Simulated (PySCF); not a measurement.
**C3H5NOSi: core binding energies at several levels of theory**

Aim: compute the core binding energies of C3H5NOSi (`O=CC1=N[SiH2]C1`) at several levels, and see how far they spread and what each costs.

Computed with PySCF 2.14.0, with density-fitted response routines of our own, on a single molecule in the gas phase. Atoms are numbered from 0 throughout.

## Step 1: The starting structure

11 atoms, charge 0, multiplicity 1; geometry from: GFN2-xTB. The atoms were then displaced at random by about 0.01 Å, so the start is not that level's minimum.

Bonds of the start (Å): O0–C1 1.20, C1–C2 1.46, C2–N3 1.32, N3–Si4 1.76, Si4–C5 1.92, C5–C2 1.50, C1–H6 1.10, Si4–H7 1.46, Si4–H8 1.46, C5–H9 1.07, C5–H10 1.09.

## Step 2: Optimising the geometry at PBE0-D3(BJ)/def2-SVP

Job settings and geometry (Å):

```
{"job": {"xc": "PBE0", "basis": "def2-SVP", "d3": "d3bj", "grid": 1, "shake": 0.01, "kind": "geom"}, "charge": 0, "multiplicity": 1}
O     -2.516300    -0.931100    -0.626630
C     -1.993890    -0.364440     0.288190
C     -0.573580    -0.027740     0.321800
N      0.025110     0.559960     1.335940
Si     1.615020     0.561320     0.572680
C      0.475530    -0.275370    -0.724260
H     -2.519570    -0.059420     1.207030
H      2.577550    -0.291490     1.263000
H      2.076300     1.911800     0.278030
H      0.266390     0.230690    -1.647060
H      0.605530    -1.340050    -0.929590
```

The run is started by

```console
$ OMP_NUM_THREADS=1 python probes_run.py task.json out
```

One launch serves the whole session: the jobs run in the order shown.

What it wrote:

```text
step   0  E = -536.07093195  max force = 0.061144
step   1  E = -536.07526405  max force = 0.025407
step   2  E = -536.07809297  max force = 0.010458
step   3  E = -536.07836532  max force = 0.014375
step   4  E = -536.07944891  max force = 0.006271
step   5  E = -536.07984691  max force = 0.001550
step   6  E = -536.07997238  max force = 0.001715
step   7  E = -536.08007257  max force = 0.001546
step   8  E = -536.08012532  max force = 0.000549
step   9  E = -536.08014805  max force = 0.000818
step  10  E = -536.08016771  max force = 0.000823
step  11  E = -536.08017847  max force = 0.000306
optimisation converged
```

It took 60 s on 1 thread of AMD EPYC 7R43, shared host; peak memory 0.48 GiB.

Along the way:

| step | energy from step 0 (eV) | largest force component (eV/Å) |
| --- | --- | --- |
| 0 | 0.0000 | 3.1442 |
| 1 | -0.1179 | 1.3065 |
| 2 | -0.1949 | 0.5378 |
| 3 | -0.2023 | 0.7392 |
| 4 | -0.2318 | 0.3225 |
| 5 | -0.2426 | 0.0797 |
| 6 | -0.2460 | 0.0882 |
| 7 | -0.2487 | 0.0795 |
| 8 | -0.2502 | 0.0282 |
| 9 | -0.2508 | 0.0421 |
| 10 | -0.2513 | 0.0423 |
| 11 | -0.2516 | 0.0157 |

Distances of close pairs at the start and the end, largest changes first:

| bond | before (Å) | after (Å) | change (Å) |
| --- | --- | --- | --- |
| N3–Si4 | 1.764 | 1.811 | +0.047 |
| C1–C2 | 1.460 | 1.498 | +0.038 |
| Si4–H8 | 1.457 | 1.490 | +0.033 |
| Si4–H7 | 1.460 | 1.490 | +0.031 |
| C5–H9 | 1.073 | 1.101 | +0.028 |
| C2–N3 | 1.316 | 1.290 | -0.026 |
| Si4–C5 | 1.918 | 1.900 | -0.019 |
| C1–H6 | 1.102 | 1.118 | +0.016 |

The end geometry stands in the next job.

| at the end point | value |
| --- | --- |
| point group (found at 0.08 Å tolerance) | Cs |
| rotational constants (GHz, main isotopes) | 9.185, 1.841, 1.578 |
| dipole moment (D) | 2.19 |

## Step 3: Core-electron binding energies: SCAN, X2C

Job settings and geometry (Å):

```
{"job": {"kind": "xps"}, "charge": 0, "multiplicity": 1}
O     -2.240623    -1.552473    -0.281943
C     -1.837221    -0.766092     0.532429
C     -0.505251    -0.090414     0.415664
N     -0.081670     0.735107     1.311535
Si     1.432972     0.939618     0.340253
C      0.467718    -0.297299    -0.730531
H     -2.413758    -0.472077     1.443914
H      2.667926     0.464316     1.025847
H      1.633555     2.320329    -0.184143
H      0.079146     0.028214    -1.707574
H      0.835708    -1.329892    -0.826943
```

Level: delta-SCF UKS SCAN, pcX-2 on the ionised atom, pcseg-1 elsewhere, spin-free X2C.

What it wrote:

```text
ground state, core basis on atom 0 (O), 144 functions
  cycle   1  E = -537.14105662  |g| = 8.84e-01
  cycle   2  E = -536.38824356  |g| = 2.08e+00
  cycle   3  E = -537.27555788  |g| = 2.86e-01
  cycle   4  E = -537.28917024  |g| = 1.61e-01
  cycle   5  E = -537.29360293  |g| = 8.79e-02
  cycle   6  E = -537.29548392  |g| = 1.78e-02
  cycle   7  E = -537.29556093  |g| = 5.50e-03
  cycle   8  E = -537.29556498  |g| = 1.47e-03
  cycle   9  E = -537.29556683  |g| = 1.52e-04
  E(ground) = -537.33742986 Eh
hole in O 1s of atom 0
  cycle   1  E = -516.67191603  |g| = 2.22e+00
  cycle   2  E = -515.09593442  |g| = 2.52e+00
  cycle   3  E = -516.66746029  |g| = 1.26e+00
  cycle   4  E = -517.36350359  |g| = 5.73e-01
  cycle   5  E = -517.48067043  |g| = 2.44e-01
  cycle   6  E = -517.50780527  |g| = 7.56e-02
  cycle   7  E = -517.51080104  |g| = 1.48e-02
  cycle   8  E = -517.51094921  |g| = 5.65e-03
  cycle   9  E = -517.51098537  |g| = 4.17e-03
  cycle  10  E = -517.51101446  |g| = 2.89e-03
  cycle  11  E = -517.51105017  |g| = 2.59e-03
  cycle  12  E = -517.51112463  |g| = 1.83e-03
  cycle  13  E = -517.51115561  |g| = 1.30e-03
  cycle  14  E = -517.51116124  |g| = 1.16e-03
  cycle  15  E = -517.51116765  |g| = 7.86e-04
  cycle  16  E = -517.51117330  |g| = 5.83e-04
  cycle  17  E = -517.51117703  |g| = 5.56e-04
  cycle  18  E = -517.51117834  |g| = 2.92e-04
  E(ion) = -517.55409650 Eh   <S^2> = 0.8054   hole on atom = 1.000   binding energy = 538.332 eV
ground state, core basis on atom 1 (C), 144 functions
  cycle   1  E = -537.27080948  |g| = 8.23e-02
  cycle   2  E = -537.26657110  |g| = 1.58e-01
  cycle   3  E = -537.27128606  |g| = 3.36e-02
  cycle   4  E = -537.27146290  |g| = 1.58e-02
  cycle   5  E = -537.27151928  |g| = 4.04e-03
  cycle   6  E = -537.27152431  |g| = 5.25e-04
  cycle   7  E = -537.27152465  |g| = 1.40e-04
  E(ground) = -537.31571588 Eh
hole in C 1s of atom 1
  cycle   1  E = -525.92367311  |g| = 1.50e+00
  cycle   2  E = -523.37643447  |g| = 2.54e+00
  cycle   3  E = -525.84060774  |g| = 1.10e+00
  cycle   4  E = -525.97393287  |g| = 9.56e-01
  cycle   5  E = -526.39263080  |g| = 3.92e-01
  cycle   6  E = -526.46546608  |g| = 1.75e-01
  cycle   7  E = -526.47950793  |g| = 7.63e-02
  cycle   8  E = -526.48094736  |g| = 4.77e-02
  cycle   9  E = -526.48202466  |g| = 1.37e-02
  cycle  10  E = -526.48219137  |g| = 4.83e-03
  cycle  11  E = -526.48224256  |g| = 5.03e-03
  cycle  12  E = -526.48228097  |g| = 4.49e-03
  cycle  13  E = -526.48233011  |g| = 4.46e-03
  cycle  14  E = -526.48248860  |g| = 3.98e-03
  cycle  15  E = -526.48258728  |g| = 1.76e-03
  cycle  16  E = -526.48258286  |g| = 1.68e-03
  cycle  17  E = -526.48260055  |g| = 1.05e-03
  cycle  18  E = -526.48260183  |g| = 6.69e-04
  cycle  19  E = -526.48260256  |g| = 5.16e-04
  cycle  20  E = -526.48260163  |g| = 7.82e-04
  cycle  21  E = -526.48260444  |g| = 5.14e-04
  cycle  22  E = -526.48260589  |g| = 3.40e-04
  E(ion) = -526.52496831 Eh   <S^2> = 0.8730   hole on atom = 1.000   binding energy = 293.631 eV
ground state, core basis on atom 2 (C), 144 functions
  cycle   1  E = -537.27165895  |g| = 6.15e-02
  cycle   2  E = -537.27134450  |g| = 4.65e-02
  cycle   3  E = -537.27107728  |g| = 5.77e-02
  cycle   4  E = -537.27179399  |g| = 8.70e-03
  cycle   5  E = -537.27181291  |g| = 1.73e-03
  cycle   6  E = -537.27181163  |g| = 9.03e-04
  cycle   7  E = -537.27181118  |g| = 2.04e-04
  E(ground) = -537.31624609 Eh
hole in C 1s of atom 2
  cycle   1  E = -525.94736019  |g| = 1.52e+00
  cycle   2  E = -523.49288921  |g| = 2.64e+00
  cycle   3  E = -526.25760008  |g| = 7.22e-01
  cycle   4  E = -524.86632203  |g| = 1.55e+00
  cycle   5  E = -526.47450375  |g| = 2.87e-01
  cycle   6  E = -526.51778361  |g| = 1.19e-01
  cycle   7  E = -526.52456931  |g| = 5.45e-02
  cycle   8  E = -526.52570106  |g| = 3.12e-02
  cycle   9  E = -526.52627727  |g| = 8.07e-03
  cycle  10  E = -526.52645630  |g| = 6.66e-03
  cycle  11  E = -526.52660808  |g| = 3.90e-03
  cycle  12  E = -526.52665634  |g| = 2.19e-03
  cycle  13  E = -526.52666232  |g| = 1.49e-03
  cycle  14  E = -526.52666443  |g| = 5.74e-04
  cycle  15  E = -526.52666441  |g| = 3.83e-04
  E(ion) = -526.56924165 Eh   <S^2> = 0.8516   hole on atom = 1.000   binding energy = 292.441 eV
ground state, core basis on atom 3 (N), 144 functions
  cycle   1  E = -537.28240177  |g| = 7.44e-02
  cycle   2  E = -537.28221075  |g| = 3.70e-02
  cycle   3  E = -537.28171050  |g| = 5.95e-02
  cycle   4  E = -537.28247680  |g| = 9.92e-03
  cycle   5  E = -537.28250388  |g| = 2.90e-03
  cycle   6  E = -537.28250526  |g| = 6.63e-04
  cycle   7  E = -537.28250480  |g| = 1.05e-04
  E(ground) = -537.32486402 Eh
hole in N 1s of atom 3
  cycle   1  E = -521.68832933  |g| = 1.86e+00
  cycle   2  E = -519.41021364  |g| = 2.64e+00
  cycle   3  E = -521.76923967  |g| = 1.19e+00
  cycle   4  E = -522.31496502  |g| = 5.22e-01
  cycle   5  E = -522.39206332  |g| = 2.50e-01
  cycle   6  E = -522.41901910  |g| = 3.25e-02
  cycle   7  E = -522.41954471  |g| = 1.07e-02
  cycle   8  E = -522.41960394  |g| = 5.98e-03
  cycle   9  E = -522.41962805  |g| = 2.69e-03
  cycle  10  E = -522.41963773  |g| = 1.40e-03
  cycle  11  E = -522.41964186  |g| = 7.54e-04
  cycle  12  E = -522.41964278  |g| = 4.98e-04
  E(ion) = -522.46066738 Eh   <S^2> = 0.7879   hole on atom = 1.000   binding energy = 404.475 eV
ground state, core basis on atom 4 (Si), 155 functions
  cycle   1  E = -537.36511863  |g| = 2.88e-01
  cycle   2  E = -537.36510945  |g| = 4.38e-02
  cycle   3  E = -537.36454185  |g| = 5.88e-02
  cycle   4  E = -537.36516020  |g| = 2.90e-02
  cycle   5  E = -537.36534993  |g| = 3.98e-03
  cycle   6  E = -537.36535556  |g| = 1.51e-03
  cycle   7  E = -537.36535387  |g| = 2.30e-04
  E(ground) = -537.36772771 Eh
hole in Si 1s of atom 4
  cycle   1  E = -468.40965599  |g| = 4.35e+00
  cycle   2  E = -466.36141599  |g| = 2.70e+00
  cycle   3  E = -462.11769495  |g| = 3.35e+00
  cycle   4  E = -469.05291606  |g| = 9.16e-01
  cycle   5  E = -469.15120115  |g| = 8.45e-01
  cycle   6  E = -469.44991166  |g| = 2.10e-01
  cycle   7  E = -469.46845337  |g| = 6.85e-02
  cycle   8  E = -469.47028609  |g| = 3.37e-02
  cycle   9  E = -469.47094018  |g| = 1.25e-02
  cycle  10  E = -469.47098773  |g| = 7.95e-03
  cycle  11  E = -469.47101714  |g| = 9.16e-04
  cycle  12  E = -469.47101901  |g| = 2.58e-04
  E(ion) = -469.48046059 Eh   <S^2> = 0.7527   hole on atom = 1.000   binding energy = 1847.307 eV
hole in Si 2p of atom 4
  cycle   1  E = -533.06914042  |g| = 1.24e+00
  cycle   2  E = -530.86965304  |g| = 1.91e+00
  cycle   3  E = -532.35147868  |g| = 1.35e+00
  cycle   4  E = -533.32557665  |g| = 3.48e-01
  cycle   5  E = -533.31757097  |g| = 3.86e-01
  cycle   6  E = -533.39204353  |g| = 8.97e-02
  cycle   7  E = -533.39430469  |g| = 5.10e-02
  cycle   8  E = -533.39556818  |g| = 2.06e-02
  cycle   9  E = -533.39576989  |g| = 4.73e-03
  cycle  10  E = -533.39577995  |g| = 1.49e-03
  cycle  11  E = -533.39578063  |g| = 4.80e-04
  E(ion) = -533.40926449 Eh   <S^2> = 0.7530   hole on atom = 1.003   binding energy = 107.715 eV
  2p3/2 = 107.485 eV   2p1/2 = 108.109 eV
ground state, core basis on atom 5 (C), 144 functions
  cycle   1  E = -537.26823828  |g| = 6.32e-02
  cycle   2  E = -537.26811535  |g| = 3.80e-02
  cycle   3  E = -537.26826777  |g| = 3.11e-02
  cycle   4  E = -537.26844180  |g| = 1.40e-02
  cycle   5  E = -537.26848997  |g| = 2.00e-03
  cycle   6  E = -537.26849293  |g| = 6.57e-04
  cycle   7  E = -537.26849227  |g| = 2.93e-04
  E(ground) = -537.31255764 Eh
hole in C 1s of atom 5
  cycle   1  E = -526.00711386  |g| = 1.51e+00
  cycle   2  E = -524.91635226  |g| = 2.07e+00
  cycle   3  E = -526.41863792  |g| = 6.01e-01
  cycle   4  E = -526.43620097  |g| = 5.49e-01
  cycle   5  E = -526.58080500  |g| = 9.26e-02
  cycle   6  E = -526.58263483  |g| = 7.19e-02
  cycle   7  E = -526.58454498  |g| = 2.53e-02
  cycle   8  E = -526.58481652  |g| = 5.72e-03
  cycle   9  E = -526.58483954  |g| = 1.46e-03
  cycle  10  E = -526.58484297  |g| = 9.52e-04
  cycle  11  E = -526.58484312  |g| = 5.35e-04
  cycle  12  E = -526.58484403  |g| = 3.04e-04
  E(ion) = -526.62722219 Eh   <S^2> = 0.7706   hole on atom = 1.000   binding energy = 290.763 eV
```

Run time: 44 s. Hardware: 1 thread of AMD EPYC 7R43, shared host; peak memory 0.57 GiB.

Binding energies by hole, beside the orbital energy of the ground state; the difference holds orbital relaxation and, for a density functional, its self-interaction error:

| hole | stands for | environment | ΔSCF (eV; 2p as the shell's mean) | −ε (eV) | ⟨S²⟩ |
| --- | --- | --- | --- | --- | --- |
| O1s on O0 | O0 | aldehyde oxygen | 538.33 | 517.2 | 0.805 |
| C1s on C1 | C1 | aldehyde carbonyl carbon | 293.63 (doubtful) | 276.4 | 0.873 |
| C1s on C2 | C2 | C=N carbon | 292.44 (doubtful) | 275.8 | 0.852 |
| N1s on N3 | N3 | imine nitrogen | 404.48 | 386.2 | 0.788 |
| Si1s on Si4 | Si4 | silicon bonded to C, N, 2 H, in a 4-membered ring | 1847.31 | 1794.2 | 0.753 |
| Si2p on Si4 | Si4 | silicon bonded to C, N, 2 H, in a 4-membered ring | 107.69 | 97.0 | 0.753 |
| C1s on C5 | C5 | sp3 CH2 bonded to Si | 290.76 | 274.1 | 0.771 |

Doubtful: the ion did not converge, its hole moved, or its ⟨S²⟩ is well above 0.75.

With the spin-orbit splitting: Si4 2p3/2 107.48, 2p1/2 108.11 eV. The table gives each 2p level as the mean over the whole 2p shell (two parts 2p3/2, one part 2p1/2), which differs a little from the single hole in the log.

## Step 4: X-ray photoelectron lines: B3LYP, X2C

The job, as its differences from that of step 3:

```diff
@@ -1,2 +1,2 @@
-{"job": {"kind": "xps"}, "charge": 0, "multiplicity": 1}
+{"job": {"kind": "xps", "xc": "B3LYP"}, "charge": 0, "multiplicity": 1}
 O     -2.240623    -1.552473    -0.281943
```

Level: delta-SCF UKS B3LYP, pcX-2 on the ionised atom, pcseg-1 elsewhere, spin-free X2C.

What it wrote:

```text
ground state, core basis on atom 0 (O), 144 functions
  cycle   1  E = -537.27913878  |g| = 8.93e-01
  cycle   2  E = -536.67069133  |g| = 1.96e+00
  cycle   3  E = -537.43054012  |g| = 1.72e-01
  cycle   4  E = -537.43459983  |g| = 1.26e-01
  cycle   5  E = -537.43764589  |g| = 4.58e-02
  cycle   6  E = -537.43812825  |g| = 1.00e-02
  cycle   7  E = -537.43815332  |g| = 2.09e-03
  cycle   8  E = -537.43815241  |g| = 6.18e-04
  cycle   9  E = -537.43815263  |g| = 7.68e-05
  E(ground) = -537.43797240 Eh
hole in O 1s of atom 0
  cycle   1  E = -516.82682856  |g| = 2.23e+00
  cycle   2  E = -515.33090601  |g| = 2.50e+00
  cycle   3  E = -516.93337940  |g| = 1.19e+00
  cycle   4  E = -517.56227537  |g| = 4.83e-01
  cycle   5  E = -517.64068962  |g| = 1.96e-01
  cycle   6  E = -517.65797782  |g| = 5.34e-02
  cycle   7  E = -517.65922544  |g| = 8.87e-03
  cycle   8  E = -517.65926457  |g| = 2.66e-03
  cycle   9  E = -517.65926811  |g| = 1.22e-03
  cycle  10  E = -517.65927126  |g| = 3.70e-04
  E(ion) = -517.65910603 Eh   <S^2> = 0.7604   hole on atom = 1.000   binding energy = 538.210 eV
ground state, core basis on atom 1 (C), 144 functions
  cycle   1  E = -537.41410363  |g| = 6.81e-02
  cycle   2  E = -537.41188993  |g| = 1.21e-01
  cycle   3  E = -537.41460282  |g| = 1.71e-02
  cycle   4  E = -537.41465117  |g| = 6.55e-03
  cycle   5  E = -537.41466024  |g| = 1.85e-03
  cycle   6  E = -537.41466162  |g| = 1.79e-04
  E(ground) = -537.41453242 Eh
hole in C 1s of atom 1
  cycle   1  E = -526.06999118  |g| = 1.50e+00
  cycle   2  E = -523.49707077  |g| = 2.40e+00
  cycle   3  E = -526.24748297  |g| = 7.74e-01
  cycle   4  E = -526.42804214  |g| = 6.73e-01
  cycle   5  E = -526.60080165  |g| = 1.78e-01
  cycle   6  E = -526.61310020  |g| = 7.67e-02
  cycle   7  E = -526.61614053  |g| = 1.35e-02
  cycle   8  E = -526.61625918  |g| = 5.23e-03
  cycle   9  E = -526.61629149  |g| = 4.10e-03
  cycle  10  E = -526.61631266  |g| = 2.22e-03
  cycle  11  E = -526.61634350  |g| = 1.36e-03
  cycle  12  E = -526.61635216  |g| = 7.94e-04
  cycle  13  E = -526.61635643  |g| = 5.06e-04
  cycle  14  E = -526.61635781  |g| = 2.98e-04
  E(ion) = -526.61623342 Eh   <S^2> = 0.7778   hole on atom = 1.000   binding energy = 293.837 eV
ground state, core basis on atom 2 (C), 144 functions
  cycle   1  E = -537.41427927  |g| = 4.72e-02
  cycle   2  E = -537.41410034  |g| = 3.81e-02
  cycle   3  E = -537.41426284  |g| = 2.69e-02
  cycle   4  E = -537.41440280  |g| = 9.48e-03
  cycle   5  E = -537.41442476  |g| = 7.55e-04
  cycle   6  E = -537.41442513  |g| = 4.32e-04
  E(ground) = -537.41427739 Eh
hole in C 1s of atom 2
  cycle   1  E = -526.09565765  |g| = 1.52e+00
  cycle   2  E = -524.31647673  |g| = 2.44e+00
  cycle   3  E = -526.52535345  |g| = 5.38e-01
  cycle   4  E = -526.52779801  |g| = 5.78e-01
  cycle   5  E = -526.65587420  |g| = 1.23e-01
  cycle   6  E = -526.66261710  |g| = 3.44e-02
  cycle   7  E = -526.66316457  |g| = 1.48e-02
  cycle   8  E = -526.66329011  |g| = 4.85e-03
  cycle   9  E = -526.66332867  |g| = 2.57e-03
  cycle  10  E = -526.66335777  |g| = 1.76e-03
  cycle  11  E = -526.66336665  |g| = 6.56e-04
  cycle  12  E = -526.66336719  |g| = 2.02e-04
  E(ion) = -526.66324080 Eh   <S^2> = 0.7825   hole on atom = 1.000   binding energy = 292.551 eV
ground state, core basis on atom 3 (N), 144 functions
  cycle   1  E = -537.42382727  |g| = 6.02e-02
  cycle   2  E = -537.42289723  |g| = 7.28e-02
  cycle   3  E = -537.42381264  |g| = 3.39e-02
  cycle   4  E = -537.42405821  |g| = 5.26e-03
  cycle   5  E = -537.42406570  |g| = 1.51e-03
  cycle   6  E = -537.42406602  |g| = 3.41e-04
  E(ground) = -537.42371550 Eh
hole in N 1s of atom 3
  cycle   1  E = -521.83970701  |g| = 1.87e+00
  cycle   2  E = -519.69784202  |g| = 2.61e+00
  cycle   3  E = -522.01878177  |g| = 1.11e+00
  cycle   4  E = -522.48604770  |g| = 4.53e-01
  cycle   5  E = -522.54607752  |g| = 1.93e-01
  cycle   6  E = -522.56164943  |g| = 3.15e-02
  cycle   7  E = -522.56205109  |g| = 9.40e-03
  cycle   8  E = -522.56209238  |g| = 3.46e-03
  cycle   9  E = -522.56209981  |g| = 1.47e-03
  cycle  10  E = -522.56210179  |g| = 5.59e-04
  cycle  11  E = -522.56210349  |g| = 2.42e-04
  E(ion) = -522.56167210 Eh   <S^2> = 0.7697   hole on atom = 1.000   binding energy = 404.417 eV
ground state, core basis on atom 4 (Si), 155 functions
  cycle   1  E = -537.48098575  |g| = 1.66e-01
  cycle   2  E = -537.48094405  |g| = 5.00e-02
  cycle   3  E = -537.48064003  |g| = 5.57e-02
  cycle   4  E = -537.48122019  |g| = 1.94e-02
  cycle   5  E = -537.48130278  |g| = 2.59e-03
  cycle   6  E = -537.48130323  |g| = 8.12e-04
  cycle   7  E = -537.48130402  |g| = 1.63e-04
  E(ground) = -537.48104987 Eh
hole in Si 1s of atom 4
  cycle   1  E = -468.56322145  |g| = 4.39e+00
  cycle   2  E = -466.86170569  |g| = 2.61e+00
  cycle   3  E = -464.19453749  |g| = 2.71e+00
  cycle   4  E = -469.45476765  |g| = 6.22e-01
  cycle   5  E = -469.45133317  |g| = 6.72e-01
  cycle   6  E = -469.63334990  |g| = 1.34e-01
  cycle   7  E = -469.64181382  |g| = 2.35e-02
  cycle   8  E = -469.64219491  |g| = 1.18e-02
  cycle   9  E = -469.64226757  |g| = 4.61e-03
  cycle  10  E = -469.64227811  |g| = 1.48e-03
  cycle  11  E = -469.64227892  |g| = 8.16e-04
  cycle  12  E = -469.64227903  |g| = 2.00e-04
  E(ion) = -469.64205065 Eh   <S^2> = 0.7521   hole on atom = 1.000   binding energy = 1845.993 eV
hole in Si 2p of atom 4
  cycle   1  E = -533.19274681  |g| = 1.23e+00
  cycle   2  E = -531.43786117  |g| = 1.82e+00
  cycle   3  E = -532.92923180  |g| = 1.08e+00
  cycle   4  E = -533.48159307  |g| = 2.47e-01
  cycle   5  E = -533.49203990  |g| = 2.53e-01
  cycle   6  E = -533.52111521  |g| = 5.14e-02
  cycle   7  E = -533.52178786  |g| = 3.33e-02
  cycle   8  E = -533.52226313  |g| = 4.80e-03
  cycle   9  E = -533.52227658  |g| = 1.23e-03
  cycle  10  E = -533.52227670  |g| = 5.87e-04
  cycle  11  E = -533.52227740  |g| = 2.51e-04
  E(ion) = -533.52203020 Eh   <S^2> = 0.7538   hole on atom = 1.002   binding energy = 107.730 eV
  2p3/2 = 107.499 eV   2p1/2 = 108.118 eV
ground state, core basis on atom 5 (C), 144 functions
  cycle   1  E = -537.41137593  |g| = 4.56e-02
  cycle   2  E = -537.41127000  |g| = 3.18e-02
  cycle   3  E = -537.41133201  |g| = 2.77e-02
  cycle   4  E = -537.41149319  |g| = 6.74e-03
  cycle   5  E = -537.41150734  |g| = 1.21e-03
  cycle   6  E = -537.41150498  |g| = 3.94e-04
  E(ground) = -537.41137035 Eh
hole in C 1s of atom 5
  cycle   1  E = -526.15536264  |g| = 1.52e+00
  cycle   2  E = -525.36167188  |g| = 1.93e+00
  cycle   3  E = -526.62901364  |g| = 4.66e-01
  cycle   4  E = -526.64040039  |g| = 4.28e-01
  cycle   5  E = -526.72340597  |g| = 5.00e-02
  cycle   6  E = -526.72421212  |g| = 2.99e-02
  cycle   7  E = -526.72452763  |g| = 9.92e-03
  cycle   8  E = -526.72456981  |g| = 1.79e-03
  cycle   9  E = -526.72457171  |g| = 5.65e-04
  cycle  10  E = -526.72457299  |g| = 3.60e-04
  E(ion) = -526.72442662 Eh   <S^2> = 0.7606   hole on atom = 1.000   binding energy = 290.807 eV
```

Run time: 54 s. Hardware: 1 thread of AMD EPYC 7R43, shared host; peak memory 0.63 GiB.

Binding energies by hole, beside the orbital energy of the ground state; the difference holds orbital relaxation and, for a density functional, its self-interaction error:

| hole | stands for | environment | ΔSCF (eV; 2p as the shell's mean) | −ε (eV) | ⟨S²⟩ |
| --- | --- | --- | --- | --- | --- |
| O1s on O0 | O0 | aldehyde oxygen | 538.21 | 521.5 | 0.760 |
| C1s on C1 | C1 | aldehyde carbonyl carbon | 293.84 | 279.8 | 0.778 |
| C1s on C2 | C2 | C=N carbon | 292.55 | 279.1 | 0.782 |
| N1s on N3 | N3 | imine nitrogen | 404.42 | 389.9 | 0.770 |
| Si1s on Si4 | Si4 | silicon bonded to C, N, 2 H, in a 4-membered ring | 1845.99 | 1803.7 | 0.752 |
| Si2p on Si4 | Si4 | silicon bonded to C, N, 2 H, in a 4-membered ring | 107.71 | 99.6 | 0.754 |
| C1s on C5 | C5 | sp3 CH2 bonded to Si | 290.81 | 277.4 | 0.761 |

With the spin-orbit splitting: Si4 2p3/2 107.50, 2p1/2 108.12 eV. The table gives each 2p level as the mean over the whole 2p shell (two parts 2p3/2, one part 2p1/2), which differs a little from the single hole in the log.

[end of part 1 of 4]
